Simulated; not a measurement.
**C2H2FSi (SMILES C#C[SiH]F) at UHF/def2-SVPD**

Aim: the vertical electron affinity of C2H2FSi at UHF/def2-SVPD, from 2 runs. 

Program for the calculation: unnamed code.

46 further runs of the same task are left out: 46 set aside as unsound or not needed.

## 1. The molecule

C2H2FSi: 6 atoms, total charge 0, spin state doublet. SMILES: `C#C[SiH]F`. The coordinates come from a PBE0-D4/def2-TZVP relaxation.

Bond lengths: C1–C2 1.209 Å, C2–Si3 1.806 Å, Si3–F4 1.599 Å, C1–H5 1.066 Å, Si3–H6 1.485 Å. Angles: C1–C2–Si3 173.2°, C2–Si3–F4 109.8°, C2–C1–H5 179.1°, C2–Si3–H6 111.2°, F4–Si3–H6 108.3°.

## 2. A single-point energy at UHF/def2-SVPD

input.yaml

```yaml
crystal:
  periodic: [false, false, false]
  atoms:
    - {symbol: C, position_ang: [0.118100, -0.680000, -1.605700]}
    - {symbol: C, position_ang: [0.120400, -0.213700, -0.490100]}
    - {symbol: Si, position_ang: [0.338300, 0.466700, 1.168800]}
    - {symbol: F, position_ang: [-0.478000, -0.412300, 2.226800]}
    - {symbol: H, position_ang: [0.100300, -1.089200, -2.590300]}
    - {symbol: H, position_ang: [-0.157100, 1.864400, 1.244300]}
basis:
  gaussian:
    orbitals: def2-SVPD
magnetization:
  spin_polarized: true
  initial_magnetization: 1
hamiltonian:
  xc: hf
accuracy: high
output: {orbitals: {seedname: orbitals}}
```

Command:

```sh
dft run input.yaml --threads 1 --pin off --max-ram 3480MiB --events-out events.jsonl --progress --plain --runs-dir runs
```

Log:

```text
Warning: RAYON_NUM_THREADS=1 ignored (pool sized by the plan → 1); use --threads N
Functional definition: HF
  name "HF"
  exchange = exact_x
  correlation = 0
1967 factors; integrals over basis functions are off by at most 3.7e-9 eV
mean field evaluation 1: about -12650.4411 eV, gradient 2.3e1 eV
mean field evaluation 2: about -12650.4486 eV, gradient 2.3e1 eV
mean field evaluation 4: about -12653.4965 eV, gradient 2.8e0 eV
mean field evaluation 8: about -12653.6044 eV, gradient 2.7e-1 eV
mean field evaluation 16: about -12652.9647 eV, gradient 4.2e0 eV
mean field evaluation 32: about -12653.5476 eV, gradient 4.5e-1 eV
mean field -12653.61570630 eV, -465.0118002777 hartree, gradient 8.7e-8 eV, S^2 0.819814; 0 other end points of the search recorded, 0 dependent functions left out
reference -12653.61570630 eV, -465.0118002777 hartree; 19, 18 occupied and 84, 85 virtual orbitals, 1967 factors
Total energy: -12653.61570630 eV, -465.0118002777 hartree
```

It took 7.8 s on 1 thread of Arm Neoverse V1, shared host; peak memory 0.33 GiB.

## 3. The singlet anion at the same level

input.yaml

```yaml
crystal:
  periodic: [false, false, false]
  atoms:
    - symbol: C
      position_ang: [0.118100, -0.680000, -1.605700]
    - symbol: C
      position_ang: [0.120400, -0.213700, -0.490100]
    - symbol: Si
      position_ang: [0.338300, 0.466700, 1.168800]
    - symbol: F
      position_ang: [-0.478000, -0.412300, 2.226800]
    - symbol: H
      position_ang: [0.100300, -1.089200, -2.590300]
    - symbol: H
      position_ang: [-0.157100, 1.864400, 1.244300]
basis:
  gaussian:
    orbitals: def2-SVPD
total_charge: -1
hamiltonian:
  xc: hf
accuracy: high
output: {orbitals: {seedname: orbitals}}
```

Command:

```sh
dft run input.yaml --threads 1 --pin off --max-ram 3480MiB --events-out events.jsonl --progress --plain --runs-dir runs
```

Log:

```text
Warning: RAYON_NUM_THREADS=1 ignored (pool sized by the plan → 1); use --threads N
Functional definition: HF
  name "HF"
  exchange = exact_x
  correlation = 0
1968 factors; integrals over basis functions are off by at most 3.7e-9 eV
mean field evaluation 1: about -12651.9172 eV, gradient 2.0e1 eV
mean field evaluation 2: about -12651.9244 eV, gradient 2.0e1 eV
mean field evaluation 4: about -12653.3726 eV, gradient 3.3e0 eV
mean field evaluation 8: about -12653.4116 eV, gradient 1.7e-3 eV
mean field evaluation 16: about -12645.0085 eV, gradient 4.0e0 eV
mean field -12653.41161524 eV, -465.0043000697 hartree, gradient 1.2e-8 eV, S^2 0.000000; 0 other end points of the search recorded, 0 dependent functions left out
reference -12653.41161524 eV, -465.0043000697 hartree; 19, 19 occupied and 84, 84 virtual orbitals, 1968 factors
Total energy: -12653.41161524 eV, -465.0043000697 hartree
```

It took 4.2 s on 1 thread of Arm Neoverse V1, shared host; peak memory 0.27 GiB.

## 4. What came out

At UHF/def2-SVPD:

```
                                                            quantity          value
                                       doublet C2H2FSi: total energy  -465.01180 Eh
                 doublet C2H2FSi: HOMO energy (highest over α and β)       -9.52 eV
                  doublet C2H2FSi: LUMO energy (lowest over α and β)        1.01 eV
                                               doublet C2H2FSi: ⟨S²⟩          0.820
                                         singlet anion: total energy  -465.00430 Eh
                                          singlet anion: HOMO energy       -0.91 eV
                                          singlet anion: LUMO energy        6.09 eV
singlet anion: HOMO–LUMO gap (to an unbound level, set by the basis)        7.00 eV
                   vertical electron affinity (to the singlet anion)      -0.204 eV
```

**Reading.** The anion lies 0.20 eV (4.7 kcal/mol) above the neutral: the electron isn't bound at this level, and such a value depends on the basis. Hartree–Fock misses the correlation that binds many anions.
